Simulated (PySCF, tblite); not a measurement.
# C4H5BrF3 radical: geometry, infrared bands and EPR parameters

Aim: predict the infrared bands and EPR parameters of C4H5BrF3 radical (`C[C@@](F)(Br)[CH]C(F)F`).

The runs use tblite 0.8.0 and PySCF 2.14.0, with density-fitted response routines of our own; the level of theory stands in each step. All values are computed, except where a source is named. Atoms are numbered from 0 throughout.

### 1 The starting structure

13 atoms, charge 0, multiplicity 2; geometry from: force field or distance geometry start.

Bonds of the start (Å): C0–C1 1.52, C1–F2 1.38, C1–Br3 1.92, C1–C4 1.47, C4–C5 1.47, C5–F6 1.39, C5–F7 1.37, C0–H8 1.11, C0–H9 1.10, C0–H10 1.11, C4–H11 1.11, C5–H12 1.12.

### 2 Geometry optimisation with GFN2-xTB

The job: settings as JSON, then the geometry in Å.

```
{"job": {"kind": "relax", "xc": "GFN2-xTB", "basis": "xTB"}, "charge": 0, "multiplicity": 2}
C      1.367100     0.425000     0.335500
C      0.623000    -0.836300    -0.088000
F      1.474600    -1.525600    -0.925900
Br     0.345700    -1.888700     1.494200
C     -0.611300    -0.441300    -0.775800
C     -1.611000     0.372200    -0.072400
F     -1.048100     1.596600     0.252600
F     -2.165300    -0.193500     1.049500
H      1.019800     0.702700     1.350000
H      2.436500     0.181000     0.343600
H      1.127400     1.240200    -0.373300
H     -0.485400    -0.208500    -1.853700
H     -2.477300     0.576600    -0.753900
```

Run with:

```console
> OMP_NUM_THREADS=1 python probes_run.py task.json out
```

This one command runs all jobs of the session in turn.

Log:

```text
step      E/eV     max force
  0    -797.34171    1.264
  1    -797.43825    0.761
  2    -797.49558    0.495
  3    -797.53272    0.458
  4    -797.56211    0.414
  5    -797.58283    0.365
  6    -797.60362    0.357
  7    -797.62123    0.383
  8    -797.63900    0.416
  9    -797.65812    0.492
 10    -797.67776    0.406
 11    -797.69728    0.379
 12    -797.71870    0.473
 13    -797.74617    0.522
 14    -797.78121    0.550
 15    -797.81720    0.552
 16    -797.85831    0.558
 17    -797.87226    0.959
 18    -797.82201    2.871
 19    -797.94641    0.697
 20    -797.97772    0.651
 21    -798.11880    1.092
 22    -798.17753    1.098
 23    -798.22987    0.737
 24    -798.30174    0.776
 25    -798.33486    0.717
 26    -798.36654    0.427
 27    -798.38091    0.314
 28    -798.39526    0.310
 29    -798.40615    0.356
 30    -798.41339    0.195
 31    -798.41834    0.176
 32    -798.42376    0.233
 33    -798.42979    0.254
 34    -798.43435    0.191
 35    -798.43687    0.145
 36    -798.43849    0.112
 37    -798.44009    0.126
 38    -798.44190    0.123
 39    -798.44353    0.082
 40    -798.44451    0.049
 41    -798.44498    0.046
 42    -798.44531    0.046
 43    -798.44564    0.044
 44    -798.44598    0.043
 45    -798.44631    0.048
 46    -798.44666    0.050
 47    -798.44707    0.053
 48    -798.44751    0.054
 49    -798.44787    0.045
 50    -798.44812    0.045
 51    -798.44833    0.040
 52    -798.44857    0.034
 53    -798.44885    0.053
 54    -798.44915    0.066
 55    -798.44949    0.069
 56    -798.44991    0.069
 57    -798.45047    0.088
 58    -798.45121    0.087
 59    -798.45215    0.101
 60    -798.45332    0.103
 61    -798.45466    0.096
 62    -798.45599    0.098
 63    -798.45718    0.103
 64    -798.45834    0.095
 65    -798.45969    0.079
 66    -798.46113    0.089
 67    -798.46152    0.209
 68    -798.46311    0.173
 69    -798.46448    0.101
 70    -798.46596    0.072
 71    -798.46833    0.077
 72    -798.46971    0.090
 73    -798.47085    0.099
 74    -798.47201    0.107
 75    -798.47301    0.083
 76    -798.47348    0.057
 77    -798.47375    0.039
 78    -798.47390    0.034
 79    -798.47410    0.031
 80    -798.47428    0.036
 81    -798.47454    0.031
 82    -798.47472    0.031
 83    -798.47486    0.031
 84    -798.47501    0.031
 85    -798.47524    0.033
 86    -798.47553    0.033
 87    -798.47581    0.034
 88    -798.47602    0.033
 89    -798.47622    0.040
 90    -798.47652    0.047
 91    -798.47715    0.066
 92    -798.47834    0.119
 93    -798.47997    0.135
 94    -798.48131    0.167
 95    -798.48211    0.081
 96    -798.48269    0.065
 97    -798.48306    0.075
 98    -798.48352    0.071
 99    -798.48381    0.051
100    -798.48403    0.044
101    -798.48426    0.044
102    -798.48470    0.063
103    -798.48544    0.087
104    -798.48600    0.154
105    -798.48715    0.074
106    -798.48783    0.091
107    -798.48896    0.150
108    -798.49015    0.086
109    -798.49165    0.218
110    -798.49442    0.084
111    -798.49682    0.200
112    -798.49863    0.081
113    -798.50034    0.058
114    -798.50095    0.066
115    -798.50119    0.034
116    -798.50128    0.033
117    -798.50133    0.038
118    -798.50141    0.019
119    -798.50146    0.014
120    -798.50150    0.013
121    -798.50153    0.014
122    -798.50155    0.016
123    -798.50158    0.022
124    -798.50165    0.026
125    -798.50177    0.032
126    -798.50205    0.045
127    -798.50265    0.069
128    -798.50341    0.101
129    -798.50453    0.109
130    -798.50657    0.104
131    -798.50669    0.133
132    -798.50650    0.186
133    -798.50759    0.063
134    -798.50779    0.026
135    -798.50785    0.027
136    -798.50791    0.015
137    -798.50793    0.013
138    -798.50795    0.011
139    -798.50796    0.005
```

Along the way: (not every step is listed)

```tsv
step	energy from step 0 (eV)	largest force (eV/Å)
0	0.0000	1.2641
1	-0.0965	0.7607
2	-0.1539	0.4953
3	-0.1910	0.4584
4	-0.2204	0.4143
5	-0.2411	0.3648
6	-0.2619	0.3566
7	-0.2795	0.3828
8	-0.2973	0.4164
20	-0.6360	0.6509
32	-1.0820	0.2327
44	-1.1043	0.0435
56	-1.1082	0.0694
68	-1.1214	0.1731
80	-1.1326	0.0358
92	-1.1366	0.1188
104	-1.1443	0.1545
116	-1.1596	0.0328
128	-1.1617	0.1008
134	-1.1661	0.0256
135	-1.1661	0.0274
136	-1.1662	0.0145
137	-1.1662	0.0127
138	-1.1662	0.0114
139	-1.1662	0.0051
```

Distances of close pairs at the start and the end, largest changes first:

```tsv
bond	before (Å)	after (Å)	change (Å)
C1–Br3	1.920	3.505	+1.585
C1–C4	1.467	1.340	-0.127
C0–C1	1.524	1.477	-0.047
C1–F2	1.379	1.340	-0.039
C4–H11	1.110	1.078	-0.032
C4–C5	1.468	1.498	+0.030
C0–H8	1.108	1.084	-0.024
C5–F6	1.386	1.364	-0.023
```

The end geometry stands in the next job.

### 3 Vibrational analysis with GFN2-xTB

The job: settings as JSON, then the geometry in Å.

```
{"job": {"kind": "ir", "xc": "GFN2-xTB", "basis": "xTB"}, "charge": 0, "multiplicity": 2}
C      1.518075     0.702156     0.366665
C      0.817926    -0.216511    -0.554619
F      1.651737    -0.926129    -1.327465
Br    -0.777853    -2.950521     0.950591
C     -0.494857    -0.437463    -0.706535
C     -1.553397     0.312405     0.042429
F     -1.645058     1.593533    -0.415335
F     -1.281659     0.423978     1.364311
H      0.828947     1.372086     0.867525
H      2.058378     0.119578     1.114736
H      2.255152     1.277511    -0.193382
H     -0.835697    -1.121381    -1.467180
H     -2.546081    -0.148754    -0.059468
```

Log:

```text
mode    cm-1     km/mol
  1      33.8      2.08
  2      35.0      0.30
  3      47.3      0.82
  4      51.6      1.13
  5      78.2      7.21
  6     139.3      0.86
  7     192.8      5.66
  8     329.3      4.09
  9     412.2      6.60
 10     438.7      1.51
 11     483.8      5.78
 12     502.0      4.43
 13     718.0     78.47
 14     812.3     35.27
 15     841.4      9.22
 16     958.2     27.01
 17     994.3    214.50
 18    1007.8      4.96
 19    1014.8      0.67
 20    1124.3     84.02
 21    1187.8     92.84
 22    1250.1     10.07
 23    1278.1      5.14
 24    1301.7     81.63
 25    1383.9     82.60
 26    1420.8     13.01
 27    1439.8     32.59
 28    1658.0    401.25
 29    2911.8     11.61
 30    2996.4      3.39
 31    3021.2      1.53
 32    3093.3      4.08
 33    3113.3      5.27
```

The strongest bands and the atoms that carry them (share of the mass-weighted mode):

```tsv
cm⁻¹	km/mol	atoms
718	78.5	C5 44 %, C4 18 %, F2 15 %
812	35.3	H11 70 %, C4 19 %
994	214.5	C5 61 %, F6 20 %, F7 10 %
1124	84.0	C5 39 %, H12 18 %, H11 13 %, C4 11 %
1188	92.8	C1 40 %, H11 17 %, F2 13 %
1302	81.6	C1 24 %, H11 23 %, H12 20 %, C4 13 %
1384	82.6	H9 34 %, H10 30 %, C0 19 %, H8 14 %
1658	401.2	C1 52 %, C4 42 %
```

The optimised geometry no longer has the bonds of the starting formula, so what follows describes that rearranged structure.

### 4 g tensor and hyperfine couplings: B3LYP/def2-TZVP-core+pcH-1

The job, as its differences from that of step 3:

```diff
@@ -1,2 +1,2 @@
-{"job": {"kind": "ir", "xc": "GFN2-xTB", "basis": "xTB"}, "charge": 0, "multiplicity": 2}
+{"job": {"kind": "epr", "basis": "pcH-1"}, "charge": 0, "multiplicity": 2}
 C      1.518075     0.702156     0.366665
```

Method: UKS B3LYP, def2-TZVP-core on Br, pcH-1 on C F H, non-relativistic, mean-field spin-orbit, GIAO.

Log:

```text
UKS, coarse grid
  cycle   1  E = -3028.94176379  |g| = 1.66e+00
  cycle   2  E = -3028.63334399  |g| = 1.18e+00
  cycle   3  E = -3028.81734129  |g| = 8.07e-01
  cycle   4  E = -3029.10688204  |g| = 2.69e-01
  cycle   5  E = -3029.13724530  |g| = 5.82e-02
  cycle   6  E = -3029.13850830  |g| = 3.53e-02
  cycle   7  E = -3029.13921479  |g| = 1.02e-02
  cycle   8  E = -3029.13929452  |g| = 4.91e-03
  cycle   9  E = -3029.13931769  |g| = 2.02e-03
  cycle  10  E = -3029.13932975  |g| = 1.28e-03
  cycle  11  E = -3029.13933965  |g| = 9.56e-04
UKS, final grid
  cycle   1  E = -3029.13930512  |g| = 8.66e-04
  cycle   2  E = -3029.13930721  |g| = 1.22e-03
  cycle   3  E = -3029.13930858  |g| = 4.89e-04
  cycle   4  E = -3029.13931119  |g| = 3.99e-04
  cycle   5  E = -3029.13931313  |g| = 1.36e-04
  cycle   6  E = -3029.13931321  |g| = 7.99e-05
  cycle   7  E = -3029.13931322  |g| = 2.79e-05
E = -3029.13931322 Eh   <S^2> = 0.7538 (exact 0.7500)
g shifts (ppm)      1          2          3
  rmc          -288       -288       -288
  gc            -39         83         78
  oz_so          74     977766    1168320
  total        -251     977561    1168114
hyperfine (MHz)  atom isotope    a_iso     a_fc   dipolar eigenvalues
    0   13C      -4.93      -4.93     -0.76      0.27      0.49
    1   13C      11.05      11.05    -14.88    -13.47     28.36
    2   19F      24.23      24.23    -51.66    -46.87     98.52
    3  79Br     -59.99     -59.99   -605.55   -604.56   1210.11
    4   13C      14.71      14.71     -9.35     -7.76     17.11
    5   13C      -2.79      -2.79     -0.78     -0.22      1.00
    6   19F      10.00      10.00     -7.94     -5.17     13.10
    7   19F      -7.87      -7.87     -3.36     -1.16      4.52
    8    1H       0.73       0.73     -1.60     -0.90      2.50
    9    1H      23.48      23.48     -1.76     -0.66      2.41
   10    1H      13.66      13.66     -1.34     -1.21      2.55
   11    1H       4.19       4.19     -6.13     -1.21      7.35
   12    1H      -0.44      -0.44     -2.18     -0.99      3.17
```

Wall time 2.4 min (1 thread of INTEL XEON PLATINUM 8581C at 2.10GHz, shared host); peak memory 1.4 GiB.

Principal g values 2.00207, 2.97988, 3.17043; g(iso) = 2.71746, against 2.00232 for a free electron. They are not to be trusted: the run shows nearly degenerate orbitals, where second-order g theory doesn't apply.

Hyperfine couplings, nucleus by nucleus at this fixed geometry (no averaging over rotations):

```tsv
nuclei	isotope	a(iso) (MHz)	a(iso) (G, at g = 2.0023)	largest dipolar term (MHz)
Br3	79Br	-60.0	-21.4	1210.1
F2	19F	24.2	8.6	98.5
H9	1H	23.5	8.4	2.4
C4	13C	14.7	5.2	17.1
H10	1H	13.7	4.9	2.6
C1	13C	11.0	3.9	28.4
F6	19F	10.0	3.6	13.1
F7	19F	-7.9	-2.8	4.5
C0	13C	-4.9	-1.8	-0.8
H11	1H	4.2	1.5	7.3
C5	13C	-2.8	-1.0	1.0
H8	1H	0.7	0.3	2.5
H12	1H	-0.4	-0.2	3.2
```

Mulliken spin populations:

C0 -0.01; C1 0.14; F2 0.02; Br3 0.80; C4 0.05; C5 0.00; F6 0.00; F7 0.00; H8 0.00; H9 0.01; H10 0.01; H11 0.00; H12 0.00

The fields below are evaluated on a grid from the run's orbitals.

ELF in a plane through or near 4 of the atoms.

Ten even steps from '0' (0.00) to '9' (1.00):
```
0000000000000000000000000000
0000000000000000000000000000
0000000000000000000000000000
0000000000000000000000000000
0000000000000013443200000000
0000000000000147888610000000
0000011100100158738500000000
0000389953210014674212410000
0002799996321013535799961000
0001799986664557885799960000
0000267523711967162034400000
0000000001413871373000000000
0000000157774236886200000000
0000000378875001320000000000
0000000146764000000000000000
0000000001110000000000000000
0000000000000000000000000000
0000000000000000000000000000
0000000000000000000000000000
0000000000000000000000000000
```
The map spans 10.2 Å across and 9.9 Å up, centred on the molecule. Atoms in the plane (x, y in Å): C1 (-0.7, -0.5), C4 (0.6, -0.4), F6 (1.2, 1.9), H10 (-2.5, 0.5).

log10 of the density (e/Å³) in the same plane.

Values, 10 rows by 14 columns:
```
-4.0 -4.0 -4.0 -4.0 -4.0 -4.0 -4.0 -4.0 -4.0 -4.0 -4.0 -4.0 -4.0 -4.0
-4.0 -4.0 -4.0 -4.0 -4.0 -4.0 -4.0 -4.0 -3.6 -3.8 -4.0 -4.0 -4.0 -4.0
-4.0 -4.0 -4.0 -3.7 -3.3 -3.2 -3.0 -1.7 -0.9 -1.1 -2.2 -3.8 -4.0 -4.0
-4.0 -3.9 -2.9 -2.1 -1.8 -1.8 -1.9 -0.7  0.9  0.3 -1.3 -2.5 -3.4 -4.0
-4.0 -3.2 -1.8 -0.3 -0.2 -0.6 -1.0 -0.9 -0.1 -0.1 -0.4 -1.3 -2.6 -3.9
-4.0 -3.4 -2.2 -1.1 -0.6  0.0  0.5  0.3  0.6 -0.6 -1.2 -1.9 -3.0 -4.0
-4.0 -4.0 -3.3 -1.8 -0.5  0.5 -0.1 -0.5 -0.3 -1.0 -2.0 -2.9 -3.7 -4.0
-4.0 -4.0 -4.0 -2.3 -1.0 -0.3 -0.9 -1.8 -1.7 -1.8 -2.2 -2.8 -3.7 -4.0
-4.0 -4.0 -4.0 -4.0 -3.1 -2.6 -2.8 -2.8 -2.4 -2.3 -2.6 -3.1 -4.0 -4.0
-4.0 -4.0 -4.0 -4.0 -4.0 -4.0 -4.0 -3.7 -3.3 -3.2 -3.4 -4.0 -4.0 -4.0
```
The map spans 10.2 Å across and 9.9 Å up, centred on the molecule. Atoms in the plane (x, y in Å): C1 (-0.7, -0.5), C4 (0.6, -0.4), F6 (1.2, 1.9), H10 (-2.5, 0.5).

On the surface of density 0.002 e/bohr³ the electrostatic potential runs from -0.82 V near F7 to 1.47 V near H12.

The spin density lies nearest to Br3 76 %; C1 11 %; C4 7 %.

### 5 Results

```
                                                                  quantity                                            value
                                 strongest single infrared mode (GFN2-xTB)                            1658 cm⁻¹, 401 km/mol
                                              zero-point energy (GFN2-xTB)                                    51.9 kcal/mol
                                                            g(iso) (B3LYP)                                          2.71746
                                                                      ⟨S²⟩                               0.754 (exact 0.75)
                                                            largest a(iso)                           79Br on Br3, -60.0 MHz
potential on the surface of density 0.002 e/bohr³, 1st and 99th percentile                               -0.82 V and 1.47 V
                                             property runs in this session  1, of which 0 failed and 1 gave unsound results
```

The optimisation took 139 steps and gained 1.166 eV; among the close pairs (by a distance rule), C1–Br3 changed most, from 1.920 to 3.505 Å. The frame itself reshapes: C1···Br3 goes from 1.92 to 3.51 Å. No mode is imaginary among the 33: a minimum at this level. The strongest single mode, at 1658 cm⁻¹, moves mainly C1 and C4. Unscaled tight-binding wavenumbers are off by several per cent, some by more. Its intensities can rank the bands wrongly. The structure rearranged or came apart on optimisation; the results belong to the end geometry, not to the formula as drawn. Br3 carries the largest spin population, 0.80 e. The isotropic g lies 715.1 ppt above the free-electron value. These values are not to be trusted: the run shows nearly degenerate orbitals, where second-order g theory doesn't apply. The hyperfine terms hold no scalar relativity, which the heavier nuclei need. Their spin-orbit part is missing too, as the state is near-degenerate. These values are for one conformer; the search (at its own cheap level) found 2 more, at 0.02, 3.33 kcal/mol (those within 0.05 may be mirror or relabelled copies), and measured spectra average over such forms.

Hardware used for the timed runs behind this: one thread of Intel Xeon Platinum 8581C. The machines were shared with other jobs.
